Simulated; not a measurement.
# TaS3: one candidate structure, part 4 of 4

Aim: relax TaS3 from this start, BCl3 type (P6_3/m, No. 176), and see where it ends.

DFT PBE, scalar-relativistic, plane waves, PAW.

### Step 5. Full relaxation (candidate A)

File input.yaml:

```yaml
crystal:
  lattice:
    - [6.970005239, 0.0, 0.0]
    - [-3.4850026195, 6.0362016015, 0.0]
    - [0.0, 0.0, 3.4006255561]
  atoms:
    - { symbol: Ta, position: [0.3333333333, 0.6666666667, 0.25] }
    - { symbol: Ta, position: [0.6666666667, 0.3333333333, 0.75] }
    - { symbol: S, position: [0.9218982568, 0.30196069, 0.25] }
    - { symbol: S, position: [0.6199375668, 0.9218982568, 0.75] }
    - { symbol: S, position: [0.69803931, 0.6199375668, 0.25] }
    - { symbol: S, position: [0.0781017432, 0.69803931, 0.75] }
    - { symbol: S, position: [0.3800624332, 0.0781017432, 0.25] }
    - { symbol: S, position: [0.30196069, 0.3800624332, 0.75] }
basis:
  ecutwfc: 420
kpoints:
  mp_grid: { grid: [6, 6, 12] }
hamiltonian:
  xc: pbe
scf:
  occupations: { method: gaussian, width: 0.1 }
output:
  forces: true
  stress: true
  eigenvalues: true
relax:
  adjacent_minimum: "off"
  f_tol: 0.01
  max_steps: 80
  cell: { stress_tol: 0.05 }
```

Launch:

```sh
> dft run input.yaml --threads 1 --pin off --max-ram 2560MiB --backend cpu --events-out ev --progress --plain --runs-dir out
```

The program printed:

```text
Warning: RAYON_NUM_THREADS=1 ignored (pool sized by the plan → 1); use --threads N
Engine: dft, aarch64-unknown-linux-gnu
Pseudopotentials: kind: paw
Pseudopotential: Ta, paw, valence charge 13, recommended cutoff 420 eV (normal), Ta.paw
Pseudopotential: S, paw, valence charge 6, recommended cutoff 420 eV (normal), S.paw
Functional definition: PBE
  parameter kappa = 0.804
  parameter beta = 0.06672455060314922
  exchange = pbe_x(kappa = kappa, mu = beta*pi^2/3)
  correlation = pbe_c(beta = beta)
Crystal: 8 atoms, lattice volume = 143.072 Å³
Basis set: ecut = 420 eV, 2789 PW (Γ), exchange–correlation on 96×96×48 points (8 copies of the dense FFT grid, shifted against one another)
Bands: 39, of which v1, the nominal top of the filled ones, is band 31 counted from 1 (30 counted from 0)
Symmetry: 12 space group operations
Space group: P63/m (ITA 176), of the structure as read, at distance tolerance 5.2e-5 Å
k-points: 56 of 432
Non-local potential: Ta, projectors of the file, l = 0: 3, l = 1: 2, l = 2: 2, l = 3: 1
Non-local potential: S, projectors of the file, l = 0: 2, l = 1: 2, l = 2: 2
PAW form: soft (Blöchl's): semilocal exchange-correlation on the pseudo side does not see the compensation charge
PAW one-centre angular grid: Ta, 590 points (default); XC on 64 Gauss nodes
PAW one-centre angular grid: S, 110 points (default); XC on 64 Gauss nodes
Initial density: superposition of atomic densities (neutral atoms: chi_scale 0, normalization atom), corrected by the library's trained network
Initial wavefunctions: pseudopotential atomic-orbital guess
Functional: x = pbe(κ = 0.804, μ = 0.2195149727645171), c = pbe(β = 0.06672455060314922)
SCF iter   1: F=—  HF=-25281.613948 eV  |F-HF|=—  |Δ(HF+E_count)|=         —  Δρ=5.41e-3  dr2=3.86e-2  ethr=1.77e-3  ⟨swp⟩=6.1  Hψ=9660  notcnv=0  defer=4
preconditioner: auto → LDOS  [metal: Δε(μ)=0.014 eV  Ē_g=8.200 eV  σ=0.100 eV  W_gap=0.08  n_scr=32 (ndim 8)  ℏωp=21.1 eV  f_vac=0.035  D(μ)=5.18/eV (n_scr^D=32)  β→1.0]
SCF iter   2: F=—  HF=-25281.623451 eV  |F-HF|=—  |Δ(HF+E_count)|=   9.50e-3  Δρ=2.74e-3  dr2=1.42e-2  ethr=6.23e-5  ⟨swp⟩=2.6  Hψ=4598  notcnv=0  defer=23
SCF iter   3: F=—  HF=-25281.619619 eV  |F-HF|=—  |Δ(HF+E_count)|=   3.83e-3  Δρ=5.93e-4  dr2=7.35e-4  ethr=2.29e-5  ⟨swp⟩=2.0  Hψ=3273  notcnv=0  defer=23
SCF iter   4: F=—  HF=-25281.619592 eV  |F-HF|=—  |Δ(HF+E_count)|=   2.68e-5  Δρ=1.47e-4  dr2=4.43e-5  ethr=1.19e-6  ⟨swp⟩=2.0  Hψ=3101  notcnv=0  defer=23
SCF iter   5: F=—  HF=-25281.619915 eV  |F-HF|=—  |Δ(HF+E_count)|=   3.23e-4  Δρ=3.05e-5  dr2=3.03e-6  ethr=7.15e-8  ⟨swp⟩=2.0  Hψ=3290  notcnv=0  defer=23
SCF iter   6: F=-25281.619915 eV  HF=-25281.619915 eV  |F-HF|=2.53e-8  |Δ(HF+E_count)|=   4.25e-8  Δρ=6.86e-6  dr2=6.81e-8  ethr=1.61e-10  ⟨swp⟩=9.2  Hψ=12305  notcnv=0
SCF 1 converged in 6 iterations: F = -25281.619915 eV  dr2 = 6.81e-8
relax step   1: F+E_penalty+E_count = -25281.61991543 eV  Δ(F+E_penalty+E_count) = +0.000e0 eV  max|allowed force component| = 2.244e-2 eV/Å  Δτ_max = 0.0000 Å  P = +0.044 GPa  Ω = 143.072 Å³  (6 SCF iters, dr2 threshold 1.00e-7 eV, accepted)
Crystal: 8 atoms, lattice volume = 143.400 Å³
Initial density: handed on by an earlier stage of this run
Initial wavefunctions: those handed on with the density
iter 1 solved again at ethr=1.73e-6 eV; its pass at ethr=3.10e-3 eV (dr2=1.07e-3 eV) is discarded
SCF iter   1: F=—  HF=-25281.620092 eV  |F-HF|=—  |Δ(HF+E_count)|=         —  Δρ=5.34e-4  dr2=1.01e-3  ethr=1.73e-6  ⟨swp⟩=2.3  Hψ=10318  notcnv=0
preconditioner: auto → LDOS  [metal: Δε(μ)=0.014 eV  Ē_g=8.227 eV  σ=0.100 eV  W_gap=0.08  n_scr=32 (ndim 8)  ℏωp=21.0 eV  f_vac=0.035  D(μ)=5.43/eV (n_scr^D=44)  β→1.0]
SCF iter   2: F=—  HF=-25281.620016 eV  |F-HF|=—  |Δ(HF+E_count)|=   7.63e-5  Δρ=3.59e-4  dr2=4.93e-4  ethr=1.62e-6  ⟨swp⟩=2.0  Hψ=3153  notcnv=0
SCF iter   3: F=—  HF=-25281.619916 eV  |F-HF|=—  |Δ(HF+E_count)|=   9.98e-5  Δρ=4.99e-5  dr2=5.50e-6  ethr=7.96e-7  ⟨swp⟩=2.0  Hψ=3143  notcnv=0
SCF iter   4: F=—  HF=-25281.620250 eV  |F-HF|=—  |Δ(HF+E_count)|=   3.33e-4  Δρ=1.62e-5  dr2=3.88e-7  ethr=8.87e-9  ⟨swp⟩=2.0  Hψ=3499  notcnv=0
SCF iter   5: F=-25281.620250 eV  HF=-25281.620250 eV  |F-HF|=1.35e-9  |Δ(HF+E_count)|=   1.37e-8  Δρ=3.05e-6  dr2=1.71e-8  ethr=2.46e-10  ⟨swp⟩=6.7  Hψ=8956  notcnv=0
SCF 2 converged in 5 iterations: F = -25281.620250 eV  dr2 = 1.71e-8
relax step   2: F+E_penalty+E_count = -25281.62024965 eV  Δ(F+E_penalty+E_count) = -3.342e-4 eV  max|allowed force component| = 2.034e-2 eV/Å  Δτ_max = 0.0057 Å  P = +0.006 GPa  Ω = 143.400 Å³  energy of the carried Pulay correction = -4.530e-5 eV  (5 SCF iters, dr2 threshold 1.53e-7 eV, accepted)
Crystal: 8 atoms, lattice volume = 143.264 Å³
iter 1 solved again at ethr=1.89e-7 eV; its pass at ethr=3.10e-3 eV (dr2=1.17e-4 eV) is discarded
SCF iter   1: F=—  HF=-25281.620149 eV  |F-HF|=—  |Δ(HF+E_count)|=         —  Δρ=2.30e-4  dr2=1.09e-4  ethr=1.89e-7  ⟨swp⟩=3.0  Hψ=11057  notcnv=0
preconditioner: auto → LDOS  [metal: Δε(μ)=0.014 eV  Ē_g=8.222 eV  σ=0.100 eV  W_gap=0.08  n_scr=32 (ndim 8)  ℏωp=21.0 eV  f_vac=0.034  D(μ)=5.36/eV (n_scr^D=44)  β→1.0]
SCF iter   2: F=—  HF=-25281.620145 eV  |F-HF|=—  |Δ(HF+E_count)|=   3.91e-6  Δρ=1.20e-4  dr2=4.93e-5  ethr=1.76e-7  ⟨swp⟩=2.0  Hψ=3153  notcnv=0
SCF iter   3: F=—  HF=-25281.620468 eV  |F-HF|=—  |Δ(HF+E_count)|=   3.23e-4  Δρ=1.81e-5  dr2=9.58e-7  ethr=7.95e-8  ⟨swp⟩=2.0  Hψ=3149  notcnv=0
SCF iter   4: F=—  HF=-25281.620465 eV  |F-HF|=—  |Δ(HF+E_count)|=   3.02e-6  Δρ=5.62e-6  dr2=5.06e-8  ethr=1.54e-9  ⟨swp⟩=2.0  Hψ=3488  notcnv=0
SCF iter   5: F=-25281.620465 eV  HF=-25281.620465 eV  |F-HF|=4.00e-11  |Δ(HF+E_count)|=   6.61e-9  Δρ=1.04e-6  dr2=2.22e-9  ethr=4.17e-11  ⟨swp⟩=5.6  Hψ=7855  notcnv=0
SCF 3 converged in 5 iterations: F = -25281.620465 eV  dr2 = 2.22e-9
relax step   3: F+E_penalty+E_count = -25281.62046539 eV  Δ(F+E_penalty+E_count) = -2.157e-4 eV  max|allowed force component| = 2.449e-3 eV/Å  Δτ_max = 0.0032 Å  P = -0.065 GPa  Ω = 143.264 Å³  energy of the carried Pulay correction = -2.653e-5 eV  (5 SCF iters, dr2 threshold 2.59e-8 eV, accepted)
Crystal: 8 atoms, lattice volume = 143.123 Å³
iter 1 solved again at ethr=8.74e-8 eV; its pass at ethr=3.10e-3 eV (dr2=5.42e-5 eV) is discarded
SCF iter   1: F=—  HF=-25281.620180 eV  |F-HF|=—  |Δ(HF+E_count)|=         —  Δρ=1.12e-4  dr2=5.50e-5  ethr=8.74e-8  ⟨swp⟩=2.0  Hψ=10144  notcnv=0
preconditioner: auto → LDOS  [metal: Δε(μ)=0.013 eV  Ē_g=8.227 eV  σ=0.100 eV  W_gap=0.07  n_scr=32 (ndim 8)  ℏωp=21.1 eV  f_vac=0.034  D(μ)=5.34/eV (n_scr^D=44)  β→1.0]
SCF iter   2: F=—  HF=-25281.620512 eV  |F-HF|=—  |Δ(HF+E_count)|=   3.32e-4  Δρ=7.75e-5  dr2=2.21e-5  ethr=8.74e-8  ⟨swp⟩=2.0  Hψ=3146  notcnv=0
SCF iter   3: F=—  HF=-25281.620501 eV  |F-HF|=—  |Δ(HF+E_count)|=   1.01e-5  Δρ=7.91e-6  dr2=2.24e-7  ethr=3.56e-8  ⟨swp⟩=2.0  Hψ=3131  notcnv=0
SCF iter   4: F=—  HF=-25281.620502 eV  |F-HF|=—  |Δ(HF+E_count)|=   9.57e-7  Δρ=3.53e-6  dr2=1.97e-8  ethr=3.61e-10  ⟨swp⟩=2.0  Hψ=3486  notcnv=0
SCF iter   5: F=-25281.620502 eV  HF=-25281.620502 eV  |F-HF|=3.64e-11  |Δ(HF+E_count)|=   1.54e-9  Δρ=7.42e-7  dr2=9.91e-10  ethr=2.14e-11  ⟨swp⟩=5.2  Hψ=7617  notcnv=0
SCF 4 converged in 5 iterations: F = -25281.620502 eV  dr2 = 9.91e-10
relax step   4: F+E_penalty+E_count = -25281.62050232 eV  Δ(F+E_penalty+E_count) = -3.693e-5 eV  max|allowed force component| = 1.861e-3 eV/Å  Δτ_max = 0.0006 Å  P = +0.026 GPa  Ω = 143.123 Å³  energy of the carried Pulay correction = -7.049e-6 eV  (5 SCF iters, dr2 threshold 1.32e-8 eV, accepted)
Initial wavefunctions: pseudopotential atomic-orbital guess (no wavefunctions were taken with the density)
iter 1 solved again at ethr=1.55e-7 eV; its pass at ethr=3.10e-3 eV (dr2=9.63e-5 eV) is discarded
SCF iter   1: F=—  HF=-25281.620146 eV  |F-HF|=—  |Δ(HF+E_count)|=         —  Δρ=3.90e-5  dr2=5.00e-8  ethr=1.55e-7  ⟨swp⟩=4.0  Hψ=15885  notcnv=0
eigensolver tolerance schedule: the retry pair's looser diagonalisation over-reported the residual by 1924.18 of it (diagonalisation noise at 0.11 of the residual, at the tolerance the schedule requests for it); recorded, not acted on — ethr = c·dr2/N_el stays at c = 1.0e-1
preconditioner: auto → LDOS  [metal: Δε(μ)=0.013 eV  Ē_g=8.228 eV  σ=0.100 eV  W_gap=0.07  n_scr=32 (ndim 8)  ℏωp=21.1 eV  f_vac=0.034  D(μ)=5.34/eV (n_scr^D=44)  β→1.0]
SCF iter   2: F=—  HF=-25281.620513 eV  |F-HF|=—  |Δ(HF+E_count)|=   3.67e-4  Δρ=1.85e-6  dr2=5.09e-9  ethr=8.06e-11  ⟨swp⟩=3.0  Hψ=5046  notcnv=0
SCF iter   3: F=—  HF=-25281.620513 eV  |F-HF|=—  |Δ(HF+E_count)|=  5.57e-10  Δρ=5.05e-7  dr2=7.64e-10  ethr=8.22e-12  ⟨swp⟩=2.0  Hψ=3285  notcnv=0
SCF iter   4: F=-25281.620513 eV  HF=-25281.620513 eV  |F-HF|=7.28e-12  |Δ(HF+E_count)|=  6.55e-11  Δρ=1.05e-7  dr2=1.08e-11  ethr=1.00e-12  ⟨swp⟩=5.5  Hψ=10449  notcnv=0
SCF 5 converged in 4 iterations: F = -25281.620513 eV  dr2 = 1.08e-11
relax step   5: F+E_penalty+E_count = -25281.62051290 eV  Δ(F+E_penalty+E_count) = -1.059e-5 eV  max|allowed force component| = 1.866e-3 eV/Å  Δτ_max = 0.0000 Å  P = +0.026 GPa  Ω = 143.123 Å³  stress off target by 3.29e-2 GPa  SCF on the basis re-selected at this cell (its energy is not comparable with the rows above)  (4 SCF iters)
basis re-selected at this cell: Δ(F+E_penalty+E_count) = -1.059e-5 eV, ΔP = +0.000 GPa vs the last step (what re-selecting the basis moved, of the pressure what is left beyond the Pulay correction that the steps carried, after the strain that the cell walked since its last selection, with what the two solves' SCF thresholds leave and, on support functions, any second-order correction that the steps lacked; it is no measure of the basis error at this ecutwfc). This SCF's stress stands 3.29e-2 GPa from its target on what of the cell is left free (relax.cell.stress_tol is 5.00e-2 GPa) and its largest allowed force component is 1.87e-3 eV/Å (relax.f_tol is 1.00e-2 eV/Å): within both
SCF converged after 4 iterations
Free energy (F): -25281.620513 eV
Harris-Foulkes:  -25281.620513 eV  (|F-HF|=7.28e-12)
Internal energy: -25281.593793 eV  (E = F + TS)
E sigma→0 (E₀):  -25281.607153 eV
Entropy (-TS):   -0.026720 eV (-3.340 meV/atom)
Fermi energy:    10.142274 eV
--- Per-component energies (eV) ---
  E_band       = -326.105999
  E_kinetic    = 1369.114378
  E_local      = -2786.391828  (includes V_loc(G=0)·N_el)
  E_nonlocal   = 200.151468
  E_hartree    = 1039.447968
  E_xc         = -1019.503265
  E_vxc        = -932.970569  (∫ρ·V_xc dr)
  E_paw        = -20393.947304  (= ΣΔE_a)
  E_vpaw       = -254.905686  (= ΣTr[D̂ρ^β])
  E_aug_tail   = 0.000317  (compensation charges beyond the density's cutoff)
  E_ewald      = -3690.465526
  E_smearing   = -0.026720  (= −TS)
  E_closure    = 0.000000  (closes the sum)
  Σ components = -25281.620513   (vs F -25281.620513, Δ=0.00e0)
--- Forces (eV/Å), atoms counted from 1 ---
  atom   1  Ta     0.00000000     0.00000000     0.00000000
  atom   2  Ta    -0.00000000    -0.00000000     0.00000000
  atom   3  S      0.00178413     0.00064123     0.00000000
  atom   4  S      0.00033674     0.00186572     0.00000000
  atom   5  S     -0.00144739     0.00122449     0.00000000
  atom   6  S     -0.00178413    -0.00064123     0.00000000
  atom   7  S     -0.00033674    -0.00186572     0.00000000
  atom   8  S      0.00144739    -0.00122449     0.00000000
  max |Σ_I F_I| component: 1.11e-17 eV/Å
--- Stress (GPa, compression-positive) ---
        0.023101      -0.000000       0.000000
        0.000000       0.023101      -0.000000
        0.000000      -0.000000       0.032902
  P = ⅓ Tr σ = 0.0264 GPa (0.264 kbar)
--- Band table (eV; the first three rows and the last of 56) ---
  k-point 0: bands = ["-58.3390", "-58.3387", "-24.8180", "-24.8180", "-24.8025", "-24.8025", "-24.7684", "-24.7651", "-5.1095", "-2.7161", "-2.7161", "-2.4943", "-2.4943", "-1.6020", "4.0108", "4.4028", "5.1292", "5.1292", "6.9591", "7.0781", "7.0781", "7.2971", "7.2971", "7.3069", "7.8372", "7.8372", "8.1541", "8.7920", "8.7920", "10.5437", "10.5437", "10.9214", "11.4591", "11.4591", "11.9741", "13.1314", "13.1314", "13.3548", "13.3548"]
  k-point 1: bands = ["-58.3386", "-58.3383", "-24.8162", "-24.8162", "-24.8013", "-24.8013", "-24.7797", "-24.7765", "-5.0297", "-2.6912", "-2.6912", "-2.4699", "-2.4699", "-1.5758", "3.9844", "4.5062", "5.1743", "5.1743", "6.3571", "6.3571", "6.9894", "7.0674", "7.4849", "7.4849", "7.9086", "7.9086", "8.3609", "8.8891", "8.8891", "10.4284", "10.4284", "10.6200", "11.5947", "11.5947", "12.0674", "13.0095", "13.0095", "13.7156", "13.7508"]
  k-point 2: bands = ["-58.3377", "-58.3375", "-24.8115", "-24.8115", "-24.8104", "-24.8076", "-24.7981", "-24.7981", "-4.7950", "-2.6202", "-2.6202", "-2.4035", "-2.4035", "-1.5305", "3.8975", "4.8038", "5.2844", "5.2844", "5.5788", "5.5788", "6.7628", "6.8547", "6.8547", "7.0313", "8.3059", "8.3059", "8.6805", "8.8506", "8.8506", "9.9402", "10.1502", "10.1502", "12.0091", "12.0091", "12.1890", "13.2230", "13.2230", "13.6160", "14.1547"]
  k-point 55: bands = ["-58.3339", "-58.3339", "-24.9340", "-24.9340", "-24.7885", "-24.7885", "-24.7882", "-24.7882", "-2.4899", "-2.4899", "-2.3762", "-2.3762", "-2.2956", "-2.2956", "3.8002", "3.8002", "4.6382", "4.6382", "5.0751", "5.0751", "6.4623", "6.4623", "6.8447", "6.8447", "7.2986", "7.2986", "8.4753", "8.4753", "9.1006", "9.1006", "10.0970", "10.0970", "13.0611", "13.0611", "13.0694", "13.0694", "13.3663", "13.3663", "14.6748"]
--- Relaxed structure (4 steps of the walk, 4 accepted, 1 SCFs on fresh bases) ---
  F+E_penalty+E_count = -25281.62051290 eV   max|allowed force component| = 1.866e-3 eV/Å   (the final SCF, on the basis selected at the relaxed cell)
  cell:  # Å, volume = 143.1233 Å³
    - [6.962244911603651, -1.5366498173775966e-19, 0.0]
    - [-3.4811224558018257, 6.029480960817706, 0.0]
    - [0.0, 0.0, 3.4094239082579914]
  atoms:
    - { symbol: Ta, position: [0.3333333333333333, 0.6666666666666667, 0.24999999999999997] }
    - { symbol: Ta, position: [0.6666666666666666, 0.3333333333333333, 0.7499999999999999] }
    - { symbol: S, position: [0.9223059692904394, 0.3024966793981831, 0.24999999999999997] }
    - { symbol: S, position: [0.6198092898922563, 0.9223059692904394, 0.7499999999999999] }
    - { symbol: S, position: [0.6975033206018169, 0.6198092898922563, 0.24999999999999997] }
    - { symbol: S, position: [0.0776940307095606, 0.6975033206018169, 0.7499999999999999] }
    - { symbol: S, position: [0.38019071010774375, 0.0776940307095606, 0.24999999999999997] }
    - { symbol: S, position: [0.30249667939818303, 0.3801907101077437, 0.7499999999999999] }
```

Run time: 99 s. Hardware: 1 thread of Arm Neoverse V2, shared host; peak memory 0.53 GiB.

The steps of the relaxation:

```
step  E - E(step 1) (eV/cell)  largest force component (eV/Å)  pressure (GPa)  volume (Å³)
   1                   0.0000                          0.0224            0.04       143.07
   2                  -0.0003                          0.0203            0.01       143.40
   3                  -0.0006                          0.0024           -0.06       143.26
   4                  -0.0006                          0.0019            0.03       143.12
   5                  -0.0006                          0.0019            0.03       143.12
```

Step 1 is the start. Step 5 repeats the geometry before it on a plane-wave basis chosen anew for that cell, so its energy need not be comparable with the rows above.

|  | before | after | change |
| --- | --- | --- | --- |
| a (Å) | 6.970 | 6.962 | -0.1 % |
| b (Å) | 6.970 | 6.962 | -0.1 % |
| c (Å) | 3.401 | 3.409 | +0.3 % |
| volume (Å³/atom) | 17.88 | 17.89 | 0.0 % |
| shortest distance (Å) | 2.548 | 2.550 | +0.1 % |
| space group (0.01 Å) | P6_3/m | P6_3/m | same |

The run keeps the 12 symmetry operations of the start, so it could not have lowered the symmetry.

### Step 6. Ranking

The summary covers parts 1 to 4.

Formation energies count from the elements, computed with the same settings in runs not shown here.

Rows marked E are candidates relaxed earlier by the same steps.

```
candidate                        start  space group at the end  atoms  volume (Å³/atom)  energy above the lowest (meV/atom)  gap on the mesh (eV)  formation energy (eV/atom)
        A  BCl3 type (P6_3/m, No. 176)                  P6_3/m      8             17.89                                 0.0                  0.00                      -0.594
       E1    A15 type (Pm-3n, No. 223)                   Pm-3n      8             15.18                               481.2                  0.00                      -0.112
```

A (P6_3/m) is lowest, 481 meV/atom under E1. Other structures, not tried here, may lie lower. With -0.59 eV/atom the lowest lies under the elements, which doesn't yet make it stable against other compounds of them. The runs treat Ta without spin-orbit coupling. Where forces pass 15 eV/Å atoms stand far too close, the PAW spheres overlap strongly and those numbers are rough.
